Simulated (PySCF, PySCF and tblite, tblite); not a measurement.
# C5H10O2: a scan of pseudorotation, part 3 of 4

PySCF and tblite. Atoms count from 0. Earlier steps stand in the parts before.

## Step 13: Shieldings, coordinate held at 324: PBE0/pcSseg-1

What the job is given:

```
{"job": {"kind": "nmr", "xc": "PBE0", "basis": "pcSseg-1", "every": 2, "pop": false}, "charge": 0, "multiplicity": 1}
C      2.491832     0.243748    -0.054718
O      1.344190    -0.187384     0.632372
C      0.191563    -0.278168    -0.166544
C     -0.923691    -0.983985     0.610763
C     -2.174397    -0.347710     0.016027
O     -1.834112     1.002295    -0.230528
C     -0.449970     1.088892    -0.512944
H      2.706033    -0.406652    -0.912003
H      2.391609     1.275455    -0.410354
H      3.312789     0.184586     0.657109
H      0.427372    -0.824450    -1.094421
H     -0.897333    -2.064378     0.499640
H     -0.817302    -0.723045     1.663333
H     -2.450038    -0.846830    -0.926093
H     -3.033368    -0.355568     0.688359
H     -0.303397     1.349109    -1.568787
H     -0.024738     1.880482     0.112758
```

The log of the run:

```text
coarse grid: 13808 points
cycle   1  E = -346.3678391412  dE =  9.428e-01  |g| = 7.203e-01  |ddm| = 3.503e+00
cycle   2  E = -346.2647339462  dE =  1.031e-01  |g| = 1.056e+00  |ddm| = 1.554e+00
cycle   3  E = -346.4629882893  dE = -1.983e-01  |g| = 7.865e-02  |ddm| = 1.005e+00
cycle   4  E = -346.4639903528  dE = -1.002e-03  |g| = 3.281e-02  |ddm| = 6.752e-02
cycle   5  E = -346.4642407919  dE = -2.504e-04  |g| = 6.247e-03  |ddm| = 2.900e-02
cycle   6  E = -346.4642485195  dE = -7.728e-06  |g| = 1.397e-03  |ddm| = 5.596e-03
final grid: 132176 points
cycle   7  E = -346.5288975004  dE = -2.770e-05  |g| = 1.446e-02  |ddm| = 2.759e-02
cycle   8  E = -346.5288536727  dE =  4.383e-05  |g| = 2.146e-02  |ddm| = 2.199e-02
cycle   9  E = -346.5289357738  dE = -8.210e-05  |g| = 1.268e-03  |ddm| = 1.395e-02
cycle  10  E = -346.5289361382  dE = -3.644e-07  |g| = 1.691e-04  |ddm| = 1.346e-03
cycle  11  E = -346.5289361440  dE = -5.791e-09  |g| = 4.364e-05  |ddm| = 1.828e-04
cycle  12  E = -346.5289361443  dE = -3.491e-10  |g| = 1.796e-05  |ddm| = 4.700e-05
converged SCF energy = -346.5289361443

GIAO shielding tensors (ppm)
atom      isotropic    diamagn.    paramagn.     s11        s22        s33       span
  0 C      125.989     244.402    -118.412     93.887    101.291    182.791     88.904
  1 O      290.145     396.720    -106.575    252.681    275.119    342.635     89.954
  2 C      100.724     247.418    -146.694     65.857     89.652    146.663     80.806
  3 C      148.638     248.323     -99.685    120.804    156.282    168.827     48.023
  4 C      116.116     245.897    -129.781     72.649    107.408    168.290     95.641
  5 O      290.638     395.924    -105.287    199.971    287.463    384.480    184.509
  6 C      110.878     246.545    -135.666     80.060    101.941    150.633     70.573
  7 H       28.531      29.182      -0.651     24.965     26.098     34.529      9.564
  8 H       28.483      29.659      -1.176     24.294     26.610     34.546     10.252
  9 H       27.878      28.248      -0.369     23.835     25.330     34.471     10.636
 10 H       27.709      32.876      -5.166     25.613     27.436     30.079      4.466
 11 H       29.727      30.478      -0.751     26.173     27.398     35.610      9.437
 12 H       29.689      31.041      -1.352     25.601     28.789     34.676      9.076
 13 H       27.998      29.388      -1.391     23.050     26.680     34.262     11.212
 14 H       27.522      28.036      -0.513     23.311     25.938     33.317     10.006
 15 H       27.556      30.516      -2.960     22.822     27.898     31.947      9.125
 16 H       27.727      30.857      -3.129     23.048     27.663     32.472      9.424
```

Run time: 19 s. Hardware: 1 thread of Intel Xeon Platinum 8488C, shared host; peak memory 0.83 GiB.

This run: HOMO -7.10 eV, LUMO 1.35 eV; dipole 1.87 D.

## Step 14: Couplings, coordinate held at 0: B3LYP/6-31G*+pcJ-1

What the job is given:

```
{"job": {"kind": "j", "xc": "B3LYP", "basis": {"default": "6-31G*", "H": "pcJ-1"}, "nuclei": ["H"], "every": 4, "pop": false}, "charge": 0, "multiplicity": 1}
C      2.483578     0.290771     0.074042
O      1.283006    -0.126688     0.670131
C      0.210512    -0.289831    -0.227614
C     -0.912607    -1.061670     0.483069
C     -2.165912    -0.248641     0.152032
O     -1.723752     1.082862     0.016394
C     -0.477655     1.039097    -0.638761
H      2.801035    -0.411367    -0.707746
H      2.399359     1.289937    -0.368188
H      3.227131     0.311083     0.868326
H      0.567892    -0.820520    -1.123966
H     -0.985384    -2.095835     0.158380
H     -0.704458    -1.033214     1.551964
H     -2.612901    -0.598267    -0.792107
H     -2.921600    -0.270349     0.936684
H     -0.618658     1.070412    -1.729493
H      0.092832     1.913504    -0.321750
```

The log of the run:

```text
coarse grid: 13808 points
cycle   1  E = -346.9046022500  dE =  9.125e-01  |g| = 7.967e-01  |ddm| = 3.460e+00
cycle   2  E = -346.7121991313  dE =  1.924e-01  |g| = 1.283e+00  |ddm| = 1.917e+00
cycle   3  E = -347.0288512793  dE = -3.167e-01  |g| = 9.903e-02  |ddm| = 1.307e+00
cycle   4  E = -347.0305638577  dE = -1.713e-03  |g| = 4.482e-02  |ddm| = 1.065e-01
cycle   5  E = -347.0310540780  dE = -4.902e-04  |g| = 7.552e-03  |ddm| = 4.306e-02
cycle   6  E = -347.0310660477  dE = -1.197e-05  |g| = 1.774e-03  |ddm| = 8.033e-03
cycle   7  E = -347.0310667701  dE = -7.225e-07  |g| = 3.359e-04  |ddm| = 1.632e-03
final grid: 132176 points
cycle   8  E = -346.9751031518  dE = -4.356e-05  |g| = 7.201e-03  |ddm| = 2.430e-02
cycle   9  E = -346.9750962701  dE =  6.882e-06  |g| = 9.243e-03  |ddm| = 1.308e-02
cycle  10  E = -346.9751157870  dE = -1.952e-05  |g| = 1.138e-03  |ddm| = 7.210e-03
cycle  11  E = -346.9751160339  dE = -2.469e-07  |g| = 2.312e-04  |ddm| = 1.141e-03
cycle  12  E = -346.9751160442  dE = -1.030e-08  |g| = 3.913e-05  |ddm| = 2.208e-04
cycle  13  E = -346.9751160445  dE = -2.703e-10  |g| = 1.514e-05  |ddm| = 4.299e-05
converged SCF energy = -346.9751160445

Indirect spin-spin couplings (Hz)
  i      j    bonds     total        FC       PSO       DSO        SD
  7 H    8 H    2     -8.710    -8.207     1.819    -2.323         -
  7 H    9 H    2    -12.168   -11.543     1.958    -2.584         -
  7 H   10 H    4      0.780     0.121    -1.403     2.062         -
  7 H   12 H    5     -0.435    -0.098     0.730    -1.067         -
  7 H   13 H    6     -0.206    -0.001     0.491    -0.696         -
  7 H   14 H    6     -0.311     0.024     0.780    -1.116         -
  7 H   16 H    5     -0.274    -0.087     0.440    -0.627         -
  8 H    9 H    2    -11.738   -11.143     1.941    -2.536         -
  8 H   10 H    4      0.845     0.899     0.153    -0.207         -
  8 H   11 H    5     -0.391     0.006     0.916    -1.313         -
  8 H   12 H    5     -0.441    -0.069     0.808    -1.180         -
  8 H   13 H    6     -0.258     0.003     0.613    -0.873         -
  8 H   14 H    6     -0.320     0.001     0.713    -1.033         -
  8 H   15 H    5      0.319     0.207    -0.222     0.335         -
  8 H   16 H    5      0.450    -0.333    -1.821     2.604         -
  9 H   10 H    4     -0.747    -0.168     1.176    -1.755         -
  9 H   11 H    5     -0.391    -0.054     0.757    -1.094         -
  9 H   12 H    5     -0.296    -0.082     0.463    -0.677         -
  9 H   13 H    6     -0.349    -0.003     0.801    -1.147         -
  9 H   15 H    5     -0.205     0.206     0.922    -1.333         -
  9 H   16 H    5     -0.246    -0.052     0.383    -0.577         -
 10 H   11 H    3      9.526     9.270    -0.396     0.652         -
 10 H   12 H    3      5.244     5.964     1.460    -2.179         -
 10 H   13 H    4     -0.179    -0.190    -0.008     0.020         -
 10 H   14 H    4     -1.271    -0.666     1.312    -1.917         -
 10 H   15 H    3      7.067     6.649    -0.617     1.036         -
 10 H   16 H    3      1.267     1.759     1.077    -1.569         -
 11 H   12 H    2    -13.161   -12.859     1.785    -2.086         -
 11 H   13 H    3      6.472     6.313    -0.120     0.279         -
 11 H   14 H    3      0.248     0.644     0.892    -1.288         -
 11 H   15 H    4     -0.687    -0.350     0.746    -1.083         -
 11 H   16 H    4     -1.230    -0.569     1.438    -2.099         -
 12 H   13 H    3     11.937    12.785     1.673    -2.520         -
 12 H   14 H    3      9.459     9.320    -0.135     0.275         -
 12 H   15 H    4     -0.943    -0.296     1.451    -2.098         -
 12 H   16 H    4      0.178     0.512     0.657    -0.991         -
 13 H   14 H    2     -9.079    -8.653     1.709    -2.135         -
 13 H   15 H    4      0.360     0.185    -0.460     0.635         -
 13 H   16 H    4     -1.447    -0.740     1.451    -2.158         -
 14 H   15 H    4     -1.557    -0.854     1.445    -2.148         -
 14 H   16 H    4     -0.441     0.184     1.378    -2.003         -
 15 H   16 H    2    -10.274    -9.938     1.551    -1.887         -
```

It took 27 s on 1 thread of Intel Xeon Platinum 8488C, shared host; peak memory 1 GiB.

Key values: HOMO -6.57 eV, LUMO 1.23 eV; dipole 1.86 D.

## Step 15: Couplings, coordinate held at 72: B3LYP/6-31G*+pcJ-1

What the job is given:

```
{"job": {"kind": "j", "xc": "B3LYP", "basis": {"default": "6-31G*", "H": "pcJ-1"}, "nuclei": ["H"], "every": 4, "pop": false}, "charge": 0, "multiplicity": 1}
C      2.366200     0.422548     0.333749
O      1.107641    -0.069608     0.711996
C      0.240197    -0.357645    -0.361136
C     -0.946779    -1.163603     0.177622
C     -2.021475    -0.101299     0.453504
O     -1.588979     1.117623    -0.129885
C     -0.463173     0.881461    -0.939902
H      2.880399    -0.280916    -0.334482
H      2.300329     1.395243    -0.166976
H      2.937212     0.531582     1.253646
H      0.793448    -0.898747    -1.144190
H     -1.285084    -1.878970    -0.570397
H     -0.656867    -1.695635     1.079807
H     -2.987965    -0.388529     0.020780
H     -2.155430     0.078458     1.524154
H     -0.765809     0.681779    -1.979730
H      0.157743     1.778402    -0.914740
```

The log of the run:

```text
coarse grid: 13808 points
cycle   1  E = -346.9028413016  dE =  9.114e-01  |g| = 8.026e-01  |ddm| = 3.450e+00
cycle   2  E = -346.7079943021  dE =  1.948e-01  |g| = 1.292e+00  |ddm| = 1.910e+00
cycle   3  E = -347.0291237081  dE = -3.211e-01  |g| = 9.710e-02  |ddm| = 1.294e+00
cycle   4  E = -347.0307474577  dE = -1.624e-03  |g| = 4.485e-02  |ddm| = 1.057e-01
cycle   5  E = -347.0312313080  dE = -4.839e-04  |g| = 8.040e-03  |ddm| = 4.282e-02
cycle   6  E = -347.0312442833  dE = -1.298e-05  |g| = 2.128e-03  |ddm| = 7.996e-03
cycle   7  E = -347.0312452168  dE = -9.335e-07  |g| = 4.163e-04  |ddm| = 1.957e-03
final grid: 132176 points
cycle   8  E = -346.9745583554  dE = -3.956e-05  |g| = 7.764e-03  |ddm| = 2.417e-02
cycle   9  E = -346.9745494609  dE =  8.895e-06  |g| = 1.014e-02  |ddm| = 1.423e-02
cycle  10  E = -346.9745728412  dE = -2.338e-05  |g| = 1.167e-03  |ddm| = 8.022e-03
cycle  11  E = -346.9745731054  dE = -2.642e-07  |g| = 2.145e-04  |ddm| = 1.151e-03
cycle  12  E = -346.9745731142  dE = -8.777e-09  |g| = 4.243e-05  |ddm| = 2.063e-04
cycle  13  E = -346.9745731145  dE = -3.006e-10  |g| = 1.903e-05  |ddm| = 4.757e-05
converged SCF energy = -346.9745731145

Indirect spin-spin couplings (Hz)
  i      j    bonds     total        FC       PSO       DSO        SD
  7 H    8 H    2     -8.566    -8.064     1.815    -2.316         -
  7 H    9 H    2    -12.227   -11.608     1.948    -2.567         -
  7 H   10 H    4      0.774     0.133    -1.369     2.010         -
  7 H   11 H    5     -0.353    -0.154     0.461    -0.660         -
  7 H   12 H    5     -0.293    -0.074     0.432    -0.652         -
  7 H   13 H    6     -0.277     0.064     0.803    -1.144         -
  7 H   14 H    6     -0.336    -0.004     0.750    -1.081         -
  7 H   15 H    5     -0.223    -0.062     0.401    -0.562         -
  7 H   16 H    5     -0.183    -0.091     0.222    -0.314         -
  8 H    9 H    2    -11.954   -11.367     1.928    -2.516         -
  8 H   10 H    4      0.701     0.768     0.177    -0.245         -
  8 H   11 H    5     -0.528    -0.150     0.891    -1.270         -
  8 H   12 H    5     -0.470    -0.046     0.941    -1.365         -
  8 H   13 H    6     -0.359    -0.011     0.789    -1.138         -
  8 H   14 H    6     -0.214     0.026     0.481    -0.721         -
  8 H   16 H    5      0.408    -0.461    -2.068     2.937         -
  9 H   10 H    4     -0.829    -0.253     1.182    -1.758         -
  9 H   11 H    5     -0.385     0.020     0.943    -1.349         -
  9 H   12 H    5     -0.199     0.015     0.446    -0.660         -
  9 H   13 H    6     -0.303     0.061     0.832    -1.196         -
  9 H   14 H    6     -0.165     0.014     0.364    -0.543         -
  9 H   15 H    5     -0.373     0.086     1.025    -1.483         -
  9 H   16 H    5     -0.313    -0.088     0.453    -0.679         -
 10 H   11 H    3      7.463     7.195    -0.387     0.655         -
 10 H   12 H    3     -0.010     0.361     0.841    -1.213         -
 10 H   13 H    4     -0.882    -0.443     0.995    -1.435         -
 10 H   14 H    4     -1.093    -0.467     1.376    -2.002         -
 10 H   15 H    3      3.556     3.247    -0.385     0.694         -
 10 H   16 H    3     -0.232     0.049     0.712    -0.992         -
 11 H   12 H    2    -13.825   -13.504     1.823    -2.145         -
 11 H   13 H    3     12.316    12.080    -0.337     0.573         -
 11 H   14 H    3      8.094     8.850     1.490    -2.246         -
 11 H   15 H    4      0.596     0.485    -0.273     0.384         -
 11 H   16 H    4     -0.715    -0.082     1.324    -1.956         -
 12 H   13 H    3      2.741     3.282     1.143    -1.684         -
 12 H   14 H    3     10.139     9.879    -0.332     0.592         -
 12 H   15 H    4     -0.314     0.286     1.359    -1.959         -
 12 H   16 H    4      1.132     1.729     1.293    -1.891         -
 13 H   14 H    2     -8.206    -7.808     1.707    -2.105         -
 13 H   16 H    4     -1.226    -0.527     1.514    -2.214         -
 14 H   15 H    4     -0.727     0.005     1.571    -2.304         -
 14 H   16 H    4     -1.278    -0.747     1.111    -1.642         -
 15 H   16 H    2    -10.307    -9.980     1.545    -1.872         -
```

It took 27 s on 1 thread of Intel Xeon Platinum 8488C, shared host; peak memory 1 GiB.

Key values: HOMO -6.47 eV, LUMO 1.16 eV; dipole 1.95 D.

## Step 16: Couplings, coordinate held at 144.1: B3LYP/6-31G*+pcJ-1

What the job is given:

```
{"job": {"kind": "j", "xc": "B3LYP", "basis": {"default": "6-31G*", "H": "pcJ-1"}, "nuclei": ["H"], "every": 4, "pop": false}, "charge": 0, "multiplicity": 1}
C      2.321284     0.416067     0.356494
O      1.057910    -0.081780     0.711607
C      0.214952    -0.382582    -0.379018
C     -0.972419    -1.198398     0.139991
C     -1.975892    -0.096947     0.469857
O     -1.819151     0.870246    -0.549041
C     -0.471289     0.865938    -0.980093
H      2.855670    -0.290001    -0.291960
H      2.257262     1.382448    -0.156753
H      2.870427     0.540807     1.287726
H      0.790281    -0.923822    -1.144749
H     -1.354678    -1.847729    -0.646298
H     -0.694132    -1.786583     1.009419
H     -3.016153    -0.423013     0.456314
H     -1.740376     0.342315     1.449204
H     -0.464657     0.854785    -2.074150
H      0.030717     1.777044    -0.630520
```

The log of the run:

```text
coarse grid: 13808 points
cycle   1  E = -346.9070685955  dE =  9.121e-01  |g| = 7.953e-01  |ddm| = 3.447e+00
cycle   2  E = -346.7319992978  dE =  1.751e-01  |g| = 1.251e+00  |ddm| = 1.838e+00
cycle   3  E = -347.0307925736  dE = -2.988e-01  |g| = 9.489e-02  |ddm| = 1.220e+00
cycle   4  E = -347.0323529229  dE = -1.560e-03  |g| = 4.321e-02  |ddm| = 1.019e-01
cycle   5  E = -347.0328005797  dE = -4.477e-04  |g| = 7.589e-03  |ddm| = 4.108e-02
cycle   6  E = -347.0328115629  dE = -1.098e-05  |g| = 2.421e-03  |ddm| = 7.646e-03
cycle   7  E = -347.0328127468  dE = -1.184e-06  |g| = 4.315e-04  |ddm| = 2.201e-03
final grid: 132176 points
cycle   8  E = -346.9759335097  dE = -4.014e-05  |g| = 7.650e-03  |ddm| = 2.452e-02
cycle   9  E = -346.9759251842  dE =  8.326e-06  |g| = 9.914e-03  |ddm| = 1.407e-02
cycle  10  E = -346.9759477483  dE = -2.256e-05  |g| = 1.137e-03  |ddm| = 7.925e-03
cycle  11  E = -346.9759479952  dE = -2.469e-07  |g| = 2.227e-04  |ddm| = 1.118e-03
cycle  12  E = -346.9759480046  dE = -9.362e-09  |g| = 4.241e-05  |ddm| = 2.093e-04
cycle  13  E = -346.9759480049  dE = -3.154e-10  |g| = 1.740e-05  |ddm| = 4.854e-05
converged SCF energy = -346.9759480049

Indirect spin-spin couplings (Hz)
  i      j    bonds     total        FC       PSO       DSO        SD
  7 H    8 H    2     -8.603    -8.099     1.818    -2.322         -
  7 H    9 H    2    -12.166   -11.543     1.953    -2.575         -
  7 H   10 H    4      0.824     0.183    -1.368     2.009         -
  7 H   11 H    5     -0.387    -0.176     0.492    -0.704         -
  7 H   12 H    5     -0.256    -0.048     0.406    -0.613         -
  7 H   13 H    6     -0.240     0.126     0.846    -1.213         -
  7 H   14 H    6     -0.299     0.021     0.727    -1.047         -
  7 H   16 H    5     -0.284    -0.114     0.397    -0.567         -
  8 H    9 H    2    -11.913   -11.325     1.930    -2.518         -
  8 H   10 H    4      0.745     0.809     0.165    -0.229         -
  8 H   11 H    5     -0.519    -0.144     0.887    -1.262         -
  8 H   12 H    5     -0.418     0.007     0.950    -1.376         -
  8 H   13 H    6     -0.383    -0.018     0.806    -1.171         -
  8 H   15 H    5      0.201     0.125    -0.126     0.203         -
  8 H   16 H    5      0.365    -0.483    -1.994     2.842         -
  9 H   10 H    4     -0.810    -0.234     1.186    -1.761         -
  9 H   11 H    5     -0.366     0.048     0.962    -1.376         -
  9 H   12 H    5     -0.233    -0.012     0.460    -0.680         -
  9 H   13 H    6     -0.224     0.123     0.777    -1.124         -
  9 H   15 H    5     -0.243     0.180     0.951    -1.373         -
  9 H   16 H    5     -0.269    -0.076     0.364    -0.557         -
 10 H   11 H    3      7.251     7.003    -0.337     0.585         -
 10 H   12 H    3      0.025     0.360     0.774    -1.110         -
 10 H   13 H    4     -0.415     0.134     1.235    -1.783         -
 10 H   14 H    4     -1.131    -0.500     1.344    -1.975         -
 10 H   15 H    3      5.759     5.428    -0.460     0.790         -
 10 H   16 H    3      0.609     1.053     1.001    -1.445         -
 11 H   12 H    2    -12.776   -12.426     1.853    -2.203         -
 11 H   13 H    3      8.411     8.343    -0.004     0.072         -
 11 H   14 H    3     12.070    12.958     1.738    -2.626         -
 11 H   15 H    4      0.232     0.282     0.057    -0.108         -
 11 H   16 H    4     -0.809    -0.168     1.400    -2.041         -
 12 H   13 H    3      0.083     0.424     0.795    -1.136         -
 12 H   14 H    3      5.391     5.205    -0.163     0.349         -
 12 H   15 H    4     -1.120    -0.498     1.385    -2.007         -
 13 H   14 H    2     -8.154    -7.737     1.691    -2.108         -
 13 H   15 H    4     -1.232    -0.664     1.208    -1.777         -
 13 H   16 H    4     -1.468    -0.775     1.490    -2.183         -
 14 H   15 H    4     -0.846    -0.111     1.553    -2.288         -
 15 H   16 H    2    -10.501   -10.186     1.536    -1.850         -
```

Run time: 27 s. Hardware: 1 thread of Intel Xeon Platinum 8488C, shared host; peak memory 1 GiB.

This run: HOMO -6.64 eV, LUMO 1.24 eV; dipole 1.77 D.

(Part 3 of 4 ends here.)
